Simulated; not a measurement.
# Eu (P6_3/mmc): compression over a wide range, part 4 of 4

Aim: energy and pressure of Eu (P6_3/mmc) over a wide range of volumes, and a fit. The run doesn't test whether this is the element's stable form.

DFT PBE, scalar-relativistic, plane waves, PAW.

## Step 6: Volume × 0.84

Input file input.yaml:

```yaml
crystal:
  lattice:
    - [3.7028582545, -2.6e-09, 0.0]
    - [-1.851429125, 3.2067693163, 0.0]
    - [0.0, 0.0, 5.9366560021]
  atoms:
    - { symbol: Eu, position: [0.3333333333, 0.6666666667, 0.25], spin: 7.84 }
    - { symbol: Eu, position: [0.6666666667, 0.3333333333, 0.75], spin: 7.84 }
basis:
  ecutwfc: 420
  ecutrho_ratio: 4
kpoints:
  mp_grid: { grid: [14, 14, 8] }
hamiltonian:
  xc: pbe
scf:
  occupations: { method: gaussian, width: 0.05 }
output:
  forces: true
  stress: true
  eigenvalues: true
  populations: true
magnetization:
  spin_polarized: true
relax:
  f_tol: 0.01
  max_steps: 40
  cell: { stress_tol: 0.1, fix: [volume] }
```

Run with:

```console
$ dft run input.yaml --threads 2 --pin off --max-ram 5120MiB --backend cpu --events-out ev --progress --plain --runs-dir out
```

Standard output:

```text
Warning: where an SCF of this run starts from atoms to list the orders of its open shells, Eu (sites 0, 1, from 0) starts with 6.32 μB on its 4f shell and 0.68 μB on its 5d shell, in the place of the 7.84 μB that the deck gives it: its open shells can hold no more by Hund's first rule. To start from spheres of the given moment, type scf.initial_density.shell_occupations: []
Warning: RAYON_NUM_THREADS=2 ignored (pool sized by the plan → 2); use --threads N
Eu: projections on atomic orbitals take those of the free atom [Kr 4d10] 4f7 5s2 5p6 5d0 6s2, of charge +0.00 (hamiltonian.pseudopotentials.projection_atoms); the dataset's partial waves leave at most 1.0e-3 of an orbital's norm unspanned inside its sphere
Engine: dft, x86_64-unknown-linux-gnu
Pseudopotentials: kind: paw
Pseudopotential: Eu, paw, valence charge 17, recommended cutoff 420 eV (normal), Eu.paw
Functional definition: PBE
  parameter kappa = 0.804
  parameter beta = 0.06672455060314922
  exchange = pbe_x(kappa = kappa, mu = beta*pi^2/3)
  correlation = pbe_c(beta = beta)
Crystal: 2 atoms, lattice volume = 70.493 Å³
Basis set: ecut = 420 eV, 1387 PW (Γ), exchange–correlation on 50×50×80 points (8 copies of the dense FFT grid, shifted against one another)
Bands: 30, of which v1, the nominal top of the filled ones, is band 17 counted from 1 (16 counted from 0)
Symmetry: 24 space group operations
Space group: P63/mmc (ITA 194), of the structure as read, at distance tolerance 4.1e-5 Å
Magnetic group: BNS 194.263 (UNI 1493), of the structure as read, at distance tolerance 4.1e-5 Å
k-points: 120 of 1568
Non-local potential: Eu, projectors of the file, l = 0: 3, l = 1: 2, l = 2: 2, l = 3: 3
PAW form: soft (Blöchl's): semilocal exchange-correlation on the pseudo side does not see the compensation charge
PAW one-centre angular grid: Eu, 590 points (default); XC on 64 Gauss nodes
Initial density: superposition of atomic densities (chi_scale 0.1, normalization cell)
Starting moments: Σ|m| = 15.68 μB on 2 of 2 sites
Initial wavefunctions: pseudopotential atomic-orbital guess
Functional: x = pbe(κ = 0.804, μ = 0.2195149727645171), c = pbe(β = 0.06672455060314922)
iter 1 solved again at ethr=6.74e-4 eV; its pass at ethr=3.10e-3 eV (dr2=2.29e-1 eV) is discarded
SCF iter   1: F=—  HF=-17531.345761 eV  |F-HF|=—  |Δ(HF+E_count)|=         —  Δρ=3.97e-2 (↑3.97e-2 ↓2.09e-2)  dr2=2.30e-1  dr2_m=5.72e-1  M=14.304 μB ∫|m|=14.304 μB  β_m=0.30  ethr=6.74e-4  ⟨swp⟩=1.0  Hψ=33569  notcnv=0
Mixer restart at iter 1: flushing history
preconditioner: auto → Kerker (q_TF=auto, 2.416 Å⁻¹)  [metal: Δε(μ)=0.005 eV  Ē_g=11.533 eV  σ=0.050 eV  W_gap=0.05  n_scr=22 (ndim 8)  ℏωp=24.2 eV  f_vac=0.000  D(μ)=8.28/eV (n_scr^D=110)]
spin=Collinear: Kerker preconditioning applied to the charge; magnetization (m = ρ↑ − ρ↓) channel mixes plain (no charge-response kernel on spin).
SCF iter   2: F=—  HF=-17531.793646 eV  |F-HF|=—  |Δ(HF+E_count)|=   4.48e-1  Δρ=2.58e-2 (↑2.58e-2 ↓1.48e-2)  dr2=7.87e-2  dr2_m=2.58e-1  M=14.342 μB ∫|m|=14.342 μB  β_m=0.50  ethr=6.74e-4  ⟨swp⟩=3.3  Hψ=15382  notcnv=0
SCF iter   3: F=—  HF=-17532.423451 eV  |F-HF|=—  |Δ(HF+E_count)|=   6.30e-1  Δρ=1.51e-2 (↑1.51e-2 ↓4.27e-3)  dr2=8.38e-2  dr2_m=5.57e-2  M=14.555 μB ∫|m|=14.555 μB  β_m=0.69  ethr=2.31e-4  ⟨swp⟩=3.4  Hψ=17166  notcnv=0  defer=124
SCF iter   4: F=—  HF=-17532.754038 eV  |F-HF|=—  |Δ(HF+E_count)|=   3.31e-1  Δρ=7.50e-3 (↑7.50e-3 ↓2.51e-3)  dr2=6.19e-2  dr2_m=6.54e-3  M=14.784 μB ∫|m|=14.784 μB  β_m=0.85  ethr=2.31e-4  ⟨swp⟩=3.3  Hψ=17097  notcnv=0  defer=130
SCF iter   5: F=—  HF=-17532.849663 eV  |F-HF|=—  |Δ(HF+E_count)|=   9.56e-2  Δρ=9.47e-4 (↑9.46e-4 ↓9.47e-4)  dr2=3.11e-3  dr2_m=8.23e-5  M=14.942 μB ∫|m|=14.942 μB  β_m=0.92  ethr=1.82e-4  ⟨swp⟩=3.7  Hψ=18715  notcnv=0  defer=132
SCF iter   6: F=—  HF=-17532.850174 eV  |F-HF|=—  |Δ(HF+E_count)|=   5.12e-4  Δρ=5.07e-4 (↑5.07e-4 ↓3.65e-4)  dr2=5.53e-4  dr2_m=4.78e-5  M=14.933 μB ∫|m|=14.933 μB  β_m=0.96  ethr=9.14e-6  ⟨swp⟩=2.2  Hψ=12563  notcnv=0  defer=156
SCF iter   7: F=—  HF=-17532.850368 eV  |F-HF|=—  |Δ(HF+E_count)|=   1.94e-4  Δρ=3.17e-4 (↑3.17e-4 ↓1.21e-4)  dr2=6.62e-5  dr2_m=2.12e-5  M=14.943 μB ∫|m|=14.943 μB  β_m=0.98  ethr=1.63e-6  ⟨swp⟩=2.1  Hψ=10691  notcnv=0  defer=156
SCF iter   8: F=—  HF=-17532.859962 eV  |F-HF|=—  |Δ(HF+E_count)|=   9.59e-3  Δρ=1.46e-4 (↑1.46e-4 ↓5.04e-5)  dr2=1.91e-5  dr2_m=3.72e-6  M=14.956 μB ∫|m|=14.956 μB  β_m=0.99  ethr=1.95e-7  ⟨swp⟩=2.2  Hψ=13701  notcnv=0  defer=157
[... 1 line left out ...]
SCF iter  10: F=—  HF=-17532.859992 eV  |F-HF|=—  |Δ(HF+E_count)|=   2.17e-6  Δρ=1.59e-5 (↑1.59e-5 ↓6.66e-6)  dr2=2.03e-7  dr2_m=4.02e-8  M=14.959 μB ∫|m|=14.959 μB  β_m=0.92  ethr=5.24e-9  ⟨swp⟩=2.2  Hψ=10670  notcnv=0  defer=157
SCF iter  11: F=—  HF=-17532.859993 eV  |F-HF|=—  |Δ(HF+E_count)|=   9.26e-8  Δρ=3.12e-6 (↑1.65e-6 ↓3.12e-6)  dr2=5.62e-9  dr2_m=3.26e-9  M=14.959 μB ∫|m|=14.959 μB  β_m=0.96  ethr=5.98e-10  ⟨swp⟩=2.0  Hψ=10872  notcnv=0  defer=157
SCF iter  12: F=-17532.859993 eV  HF=-17532.859993 eV  |F-HF|=8.66e-10  |Δ(HF+E_count)|=   4.83e-8  Δρ=3.86e-6 (↑3.86e-6 ↓1.21e-6)  dr2=7.49e-9  dr2_m=3.07e-9  M=14.959 μB ∫|m|=14.959 μB  ethr=1.65e-11  ⟨swp⟩=5.4  Hψ=29201  notcnv=0
SCF 1 converged in 12 iterations: F = -17532.859993 eV  dr2 = 7.49e-9
relax step   1: F+E_penalty+E_count = -17532.85999255 eV  Δ(F+E_penalty+E_count) = +0.000e0 eV  max|allowed force component| = 2.313e-17 eV/Å  Δτ_max = 0.0000 Å  P = +3.405 GPa  Ω = 70.493 Å³  fix = [volume]  reactions: volume +3.405 GPa  (12 SCF iters, dr2 threshold 1.00e-7 eV, accepted)
[... 1 line left out ...]
Starting moments: Σ|m| = 15.68 μB on 2 of 2 sites; this step starts from the density that it was given
[... 4 lines left out ...]
spin=Collinear: Kerker preconditioning applied to the charge; magnetization (m = ρ↑ − ρ↓) channel mixes plain (no charge-response kernel on spin).
[... 5 lines left out ...]
SCF 2 converged in 6 iterations: F = -17532.859993 eV  dr2 = 2.33e-12
relax step   2: F+E_penalty+E_count = -17532.85999256 eV  Δ(F+E_penalty+E_count) = -1.253e-8 eV  max|allowed force component| = 5.089e-17 eV/Å  Δτ_max = 0.0000 Å  P = +3.405 GPa  Ω = 70.493 Å³  fix = [volume]  reactions: volume +3.405 GPa  stress off target by 2.23e-2 GPa on what of the cell is left free  SCF on the basis re-selected at this cell (its energy is not comparable with the rows above)  (6 SCF iters)
[... 1 line left out ...]
SCF converged after 6 iterations
Magnetization: 14.9587 μB (24.4793 up, 9.5207 down)
Absolute magnetization: 14.9587 μB (∫|ρ↑−ρ↓|, with the PAW one-centre terms)
Spin contamination: 0.0096 ħ² per cell (⟨S²⟩ above its minimum at these occupations)
Per-site moments (μB) at R_I (Å): [(7.1139517814553574, 1.5089471888773451), (7.113951781455357, 1.5089471888773451)]
Free energy (F): -17532.859993 eV
Harris-Foulkes:  -17532.859993 eV  (|F-HF|=3.64e-12)
Internal energy: -17532.856652 eV  (E = F + TS)
E sigma→0 (E₀):  -17532.858322 eV
Entropy (-TS):   -0.003341 eV (-1.671 meV/atom)
Fermi energy:    11.176485 eV
--- Per-component energies (eV) ---
  E_band       = -19.222728
  E_kinetic    = 709.710313
  E_local      = -3952.387890  (includes V_loc(G=0)·N_el)
  E_nonlocal   = 936.462786
  E_hartree    = 1566.564742
  E_xc         = -357.452962
  E_vxc        = -409.655063  (∫ρ·V_xc dr)
  E_paw        = -12770.173432  (= ΣΔE_a)
  E_vpaw       = -436.482256  (= ΣTr[D̂ρ^β])
  E_aug_tail   = -0.000000  (compensation charges beyond the density's cutoff)
  E_ewald      = -3665.580209
  E_smearing   = -0.003341  (= −TS)
  E_closure    = 0.000000  (closes the sum)
  Σ components = -17532.859993   (vs F -17532.859993, Δ=0.00e0)
--- Forces (eV/Å), atoms counted from 1 ---
  atom   1  Eu     0.00000000    -0.00000000     0.00000000
  atom   2  Eu    -0.00000000     0.00000000     0.00000000
  max |Σ_I F_I| component: 2.78e-17 eV/Å
--- Stress (GPa, compression-positive) ---
        3.393397      -0.000000       0.000000
       -0.000000       3.393397       0.000000
        0.000000       0.000000       3.426917
  P = ⅓ Tr σ = 3.4046 GPa (34.046 kbar)
--- Band table (eV; the first three rows and the last of 240) ---
[... 4 lines left out ...]
--- Relaxed structure (1 steps of the walk, 1 accepted, 1 SCFs on fresh bases) ---
  F+E_penalty+E_count = -17532.85999256 eV   max|allowed force component| = 5.089e-17 eV/Å   (the final SCF, on the basis selected at the relaxed cell)
  cell:  # Å, volume = 70.4931 Å³
    - [3.702858254494282, -2.5990382221880297e-9, 0.0]
    - [-1.8514291249963077, 3.206769316304471, 0.0]
    - [0.0, 0.0, 5.9366560021]
  atoms:
    - { symbol: Eu, position: [0.3333333333333333, 0.6666666666666666, 0.25] }
    - { symbol: Eu, position: [0.6666666666666665, 0.33333333333333326, 0.7499999999999999] }
--- Löwdin populations: 2 sites ---
  site symbol       q [e]    m [muB]
     0     Eu     16.9862     7.4716
     1     Eu     16.9862     7.4716
  spilling = 0.000813 (of n_electrons = 34.000000)
```

Wall time 23 s (2 threads of Intel Xeon 6975P-C (Granite Rapids), shared host); peak memory 0.68 GiB.

Relaxation path:

| step | energy from step 1 (meV/atom) | largest force component (eV/Å) | pressure (GPa) | volume (Å³/atom) |
| --- | --- | --- | --- | --- |
| 1 | 0.0 | 0.000 | 3.40 | 35.247 |
| 2 | 0.0 | 0.000 | 3.40 | 35.247 |

Step 1 is the start. Step 2 repeats the geometry before it on a plane-wave basis chosen anew for the final cell, which leaves the energy as it was.

In short: volume 35.247 Å³/atom, pressure 3.40 GPa, no gap, moments in the atoms' spheres Eu 7.11 μB.

## Step 7: Volume × 0.8

Input file input.yaml:

```yaml
crystal:
  lattice:
    - [3.6431242888, -2.6e-09, 0.0]
    - [-1.8215621422, 3.1550381845, 0.0]
    - [0.0, 0.0, 5.840886739]
  atoms:
    - { symbol: Eu, position: [0.3333333333, 0.6666666667, 0.25], spin: 7.83 }
    - { symbol: Eu, position: [0.6666666667, 0.3333333333, 0.75], spin: 7.83 }
basis:
  ecutwfc: 420
  ecutrho_ratio: 4
kpoints:
  mp_grid: { grid: [14, 14, 8] }
hamiltonian:
  xc: pbe
scf:
  occupations: { method: gaussian, width: 0.05 }
output:
  forces: true
  stress: true
  eigenvalues: true
  populations: true
magnetization:
  spin_polarized: true
relax:
  f_tol: 0.01
  max_steps: 40
  cell: { stress_tol: 0.1, fix: [volume] }
```

Run with:

```console
$ dft run input.yaml --threads 2 --pin off --max-ram 5120MiB --backend cpu --events-out ev --progress --plain --runs-dir out
```

Standard output:

```text
Warning: where an SCF of this run starts from atoms to list the orders of its open shells, Eu (sites 0, 1, from 0) starts with 6.32 μB on its 4f shell and 0.68 μB on its 5d shell, in the place of the 7.83 μB that the deck gives it: its open shells can hold no more by Hund's first rule. To start from spheres of the given moment, type scf.initial_density.shell_occupations: []
Warning: RAYON_NUM_THREADS=2 ignored (pool sized by the plan → 2); use --threads N
Eu: projections on atomic orbitals take those of the free atom [Kr 4d10] 4f7 5s2 5p6 5d0 6s2, of charge +0.00 (hamiltonian.pseudopotentials.projection_atoms); the dataset's partial waves leave at most 1.0e-3 of an orbital's norm unspanned inside its sphere
[... 8 set-up lines as earlier in the session ...]
Crystal: 2 atoms, lattice volume = 67.136 Å³
Basis set: ecut = 420 eV, 1315 PW (Γ), exchange–correlation on 50×50×80 points (8 copies of the dense FFT grid, shifted against one another)
Bands: 30, of which v1, the nominal top of the filled ones, is band 17 counted from 1 (16 counted from 0)
[... 2 set-up lines as earlier in the session ...]
Magnetic group: BNS 194.263 (UNI 1493), of the structure as read, at distance tolerance 4.1e-5 Å
k-points: 120 of 1568
[... 4 set-up lines as earlier in the session ...]
Starting moments: Σ|m| = 15.66 μB on 2 of 2 sites
[... 2 set-up lines as earlier in the session ...]
iter 1 solved again at ethr=4.69e-4 eV; its pass at ethr=3.10e-3 eV (dr2=1.59e-1 eV) is discarded
SCF iter   1: F=—  HF=-17531.369648 eV  |F-HF|=—  |Δ(HF+E_count)|=         —  Δρ=3.79e-2 (↑3.79e-2 ↓2.16e-2)  dr2=1.60e-1  dr2_m=5.29e-1  M=14.265 μB ∫|m|=14.265 μB  β_m=0.30  ethr=4.69e-4  ⟨swp⟩=1.1  Hψ=33853  notcnv=0
Mixer restart at iter 1: flushing history
preconditioner: auto → Kerker (q_TF=auto, 2.436 Å⁻¹)  [metal: Δε(μ)=0.001 eV  Ē_g=11.529 eV  σ=0.050 eV  W_gap=0.01  n_scr=22 (ndim 8)  ℏωp=24.8 eV  f_vac=0.000  D(μ)=7.42/eV (n_scr^D=98)]
spin=Collinear: Kerker preconditioning applied to the charge; magnetization (m = ρ↑ − ρ↓) channel mixes plain (no charge-response kernel on spin).
SCF iter   2: F=—  HF=-17531.789266 eV  |F-HF|=—  |Δ(HF+E_count)|=   4.20e-1  Δρ=2.51e-2 (↑2.51e-2 ↓1.53e-2)  dr2=5.63e-2  dr2_m=2.44e-1  M=14.297 μB ∫|m|=14.297 μB  β_m=0.51  ethr=4.69e-4  ⟨swp⟩=3.5  Hψ=15642  notcnv=0
SCF iter   3: F=—  HF=-17532.383330 eV  |F-HF|=—  |Δ(HF+E_count)|=   5.94e-1  Δρ=1.49e-2 (↑1.49e-2 ↓4.11e-3)  dr2=7.56e-2  dr2_m=5.13e-2  M=14.486 μB ∫|m|=14.486 μB  β_m=0.69  ethr=1.66e-4  ⟨swp⟩=3.7  Hψ=17892  notcnv=0  defer=129
SCF iter   4: F=—  HF=-17532.670471 eV  |F-HF|=—  |Δ(HF+E_count)|=   2.87e-1  Δρ=7.77e-3 (↑7.77e-3 ↓2.33e-3)  dr2=5.77e-2  dr2_m=6.86e-3  M=14.673 μB ∫|m|=14.673 μB  β_m=0.84  ethr=1.66e-4  ⟨swp⟩=3.2  Hψ=16966  notcnv=0  defer=134
SCF iter   5: F=—  HF=-17532.770975 eV  |F-HF|=—  |Δ(HF+E_count)|=   1.01e-1  Δρ=9.94e-4 (↑9.94e-4 ↓9.45e-4)  dr2=3.09e-3  dr2_m=9.87e-5  M=14.840 μB ∫|m|=14.840 μB  β_m=0.92  ethr=1.66e-4  ⟨swp⟩=3.5  Hψ=18552  notcnv=0  defer=141
SCF iter   6: F=—  HF=-17532.771143 eV  |F-HF|=—  |Δ(HF+E_count)|=   1.68e-4  Δρ=7.49e-4 (↑7.49e-4 ↓3.60e-4)  dr2=6.71e-4  dr2_m=1.05e-4  M=14.838 μB ∫|m|=14.838 μB  β_m=0.96  ethr=9.10e-6  ⟨swp⟩=2.2  Hψ=12469  notcnv=0  defer=159
SCF iter   7: F=—  HF=-17532.771723 eV  |F-HF|=—  |Δ(HF+E_count)|=   5.80e-4  Δρ=1.62e-4 (↑1.62e-4 ↓1.24e-4)  dr2=2.29e-5  dr2_m=8.16e-6  M=14.857 μB ∫|m|=14.857 μB  β_m=0.98  ethr=1.97e-6  ⟨swp⟩=2.0  Hψ=13599  notcnv=0  defer=158
SCF iter   8: F=—  HF=-17532.776414 eV  |F-HF|=—  |Δ(HF+E_count)|=   4.69e-3  Δρ=6.81e-5 (↑5.33e-5 ↓6.81e-5)  dr2=7.14e-6  dr2_m=1.30e-6  M=14.870 μB ∫|m|=14.870 μB  β_m=0.99  ethr=6.72e-8  ⟨swp⟩=2.3  Hψ=11446  notcnv=0  defer=154
[... 2 lines left out ...]
SCF iter  11: F=—  HF=-17532.776431 eV  |F-HF|=—  |Δ(HF+E_count)|=   1.88e-7  Δρ=7.86e-6 (↑7.86e-6 ↓3.26e-6)  dr2=4.02e-8  dr2_m=1.21e-8  M=14.877 μB ∫|m|=14.877 μB  β_m=0.98  ethr=2.94e-10  ⟨swp⟩=8.8  Hψ=34684  notcnv=0
iter 12 did not close the SCF: its close was put off until two iterations running show no level that it waits for move by more than its bar (scf_convergence_deferred on its scf_iter line)
SCF iter  12: F=-17532.776431 eV  HF=-17532.776431 eV  |F-HF|=1.53e-9  |Δ(HF+E_count)|=   7.98e-8  Δρ=3.13e-6 (↑3.13e-6 ↓1.49e-6)  dr2=5.54e-9  dr2_m=2.33e-9  M=14.877 μB ∫|m|=14.877 μB  β_m=0.99  ethr=1.18e-10  ⟨swp⟩=3.0  Hψ=25376  notcnv=0
SCF iter  13: F=-17532.776431 eV  HF=-17532.776431 eV  |F-HF|=4.44e-10  |Δ(HF+E_count)|=   8.08e-9  Δρ=1.28e-6 (↑1.28e-6 ↓5.88e-7)  dr2=1.04e-9  dr2_m=3.63e-10  M=14.877 μB ∫|m|=14.877 μB  ethr=1.63e-11  ⟨swp⟩=2.0  Hψ=19187  notcnv=0
SCF 1 converged in 13 iterations: F = -17532.776431 eV  dr2 = 1.04e-9
relax step   1: F+E_penalty+E_count = -17532.77643095 eV  Δ(F+E_penalty+E_count) = +0.000e0 eV  max|allowed force component| = 4.395e-17 eV/Å  Δτ_max = 0.0000 Å  P = +4.573 GPa  Ω = 67.136 Å³  fix = [volume]  reactions: volume +4.573 GPa  (13 SCF iters, dr2 threshold 1.00e-7 eV, accepted)
[... 1 line left out ...]
Starting moments: Σ|m| = 15.66 μB on 2 of 2 sites; this step starts from the density that it was given
[... 4 lines left out ...]
spin=Collinear: Kerker preconditioning applied to the charge; magnetization (m = ρ↑ − ρ↓) channel mixes plain (no charge-response kernel on spin).
[... 4 lines left out ...]
SCF 2 converged in 5 iterations: F = -17532.776431 eV  dr2 = 5.52e-12
relax step   2: F+E_penalty+E_count = -17532.77643096 eV  Δ(F+E_penalty+E_count) = -1.921e-9 eV  max|allowed force component| = 3.701e-17 eV/Å  Δτ_max = 0.0000 Å  P = +4.573 GPa  Ω = 67.136 Å³  fix = [volume]  reactions: volume +4.573 GPa  stress off target by 6.84e-2 GPa on what of the cell is left free  SCF on the basis re-selected at this cell (its energy is not comparable with the rows above)  (5 SCF iters)
[... 1 line left out ...]
SCF converged after 5 iterations
Magnetization: 14.8771 μB (24.4385 up, 9.5615 down)
Absolute magnetization: 14.8771 μB (∫|ρ↑−ρ↓|, with the PAW one-centre terms)
Spin contamination: 0.0104 ħ² per cell (⟨S²⟩ above its minimum at these occupations)
Per-site moments (μB) at R_I (Å): [(7.082879112541538, 1.4846050743525567), (7.082879112541535, 1.4846050743525567)]
Free energy (F): -17532.776431 eV
Harris-Foulkes:  -17532.776431 eV  (|F-HF|=0.00e0)
Internal energy: -17532.772742 eV  (E = F + TS)
E sigma→0 (E₀):  -17532.774586 eV
Entropy (-TS):   -0.003689 eV (-1.845 meV/atom)
Fermi energy:    11.807445 eV
--- Per-component energies (eV) ---
  E_band       = 2.650201
  E_kinetic    = 711.916458
  E_local      = -3853.781901  (includes V_loc(G=0)·N_el)
  E_nonlocal   = 934.104508
  E_hartree    = 1528.070479
  E_xc         = -358.502128
  E_vxc        = -411.053893  (∫ρ·V_xc dr)
  E_paw        = -12768.897787  (= ΣΔE_a)
  E_vpaw       = -434.675810  (= ΣTr[D̂ρ^β])
  E_aug_tail   = -0.000000  (compensation charges beyond the density's cutoff)
  E_ewald      = -3725.682370
  E_smearing   = -0.003689  (= −TS)
  E_closure    = 0.000000  (closes the sum)
  Σ components = -17532.776431   (vs F -17532.776431, Δ=0.00e0)
--- Forces (eV/Å), atoms counted from 1 ---
  atom   1  Eu     0.00000000     0.00000000    -0.00000000
  atom   2  Eu    -0.00000000    -0.00000000     0.00000000
  max |Σ_I F_I| component: 9.25e-18 eV/Å
--- Stress (GPa, compression-positive) ---
        4.538956       0.000000       0.000000
        0.000000       4.538956      -0.000000
        0.000000      -0.000000       4.641551
  P = ⅓ Tr σ = 4.5732 GPa (45.732 kbar)
--- Band table (eV; the first three rows and the last of 240) ---
[... 4 lines left out ...]
--- Relaxed structure (1 steps of the walk, 1 accepted, 1 SCFs on fresh bases) ---
  F+E_penalty+E_count = -17532.77643096 eV   max|allowed force component| = 3.701e-17 eV/Å   (the final SCF, on the basis selected at the relaxed cell)
  cell:  # Å, volume = 67.1363 Å³
    - [3.643124288774068, -2.5701706565146378e-9, 0.0]
    - [-1.8215621421612007, 3.1550381845075433, 0.0]
    - [0.0, 0.0, 5.840886739]
  atoms:
    - { symbol: Eu, position: [0.3333333333333332, 0.6666666666666664, 0.25] }
    - { symbol: Eu, position: [0.6666666666666665, 0.3333333333333332, 0.7500000000000001] }
--- Löwdin populations: 2 sites ---
  site symbol       q [e]    m [muB]
     0     Eu     16.9882     7.4323
     1     Eu     16.9882     7.4323
  spilling = 0.000693 (of n_electrons = 34.000000)
```

Run time: 28 s. Hardware: 2 threads of Intel Xeon 6975P-C (Granite Rapids), shared host; peak memory 0.66 GiB.

The steps of the relaxation:

| step | energy from step 1 (meV/atom) | largest force component (eV/Å) | pressure (GPa) | volume (Å³/atom) |
| --- | --- | --- | --- | --- |
| 1 | 0.0 | 0.000 | 4.57 | 33.568 |
| 2 | 0.0 | 0.000 | 4.57 | 33.568 |

Step 1 is the start. Step 2 repeats the geometry before it on a plane-wave basis chosen anew for the final cell, which leaves the energy as it was. The run keeps the 24 symmetry operations that it found, so it can't reach a distortion that breaks them.

In short: volume 33.568 Å³/atom, pressure 4.57 GPa, metallic, moments in the atoms' spheres Eu 7.08 μB.

## Step 8: The curve

| volume (Å³/atom) | energy above the lowest (meV/atom) | pressure (GPa) | gap on the mesh (eV) | space group | largest moment (μB) |
| --- | --- | --- | --- | --- | --- |
| 33.568 | 104.6 | 4.6 | 0.00 | P6_3/mmc | 7.08 |
| 35.247 | 62.7 | 3.4 | 0.00 | P6_3/mmc | 7.11 |
| 36.925 | 32.7 | 2.3 | 0.00 | P6_3/mmc | 7.13 |
| 38.603 | 13.4 | 1.4 | 0.00 | P6_3/mmc | 7.14 |
| 40.282 | 3.1 | 0.6 | 0.00 | P6_3/mmc | 7.16 |
| 41.960 | 0.0 | 0.0 | 0.00 | P6_3/mmc | 7.18 |
| 43.639 | 2.8 | -0.5 | 0.00 | P6_3/mmc | 7.19 |

## Step 9: Outcome

What follows sums up all 4 parts.

```
         quantity            value
range of pressure  -0.5 to 4.6 GPa
         V0 (fit)    41.93 Å³/atom
         B0 (fit)           15 GPa
        B0′ (fit)             3.30
```

What this shows: A third-order Birch-Murnaghan fit follows the points with an rms miss of 0.14 meV/atom. Other structures may be lower in enthalpy at these pressures. No U acts on the 4f shell, so its levels can lie too near the Fermi level. Spin–orbit coupling is left out, though the cell holds Eu; it splits the 4f levels.
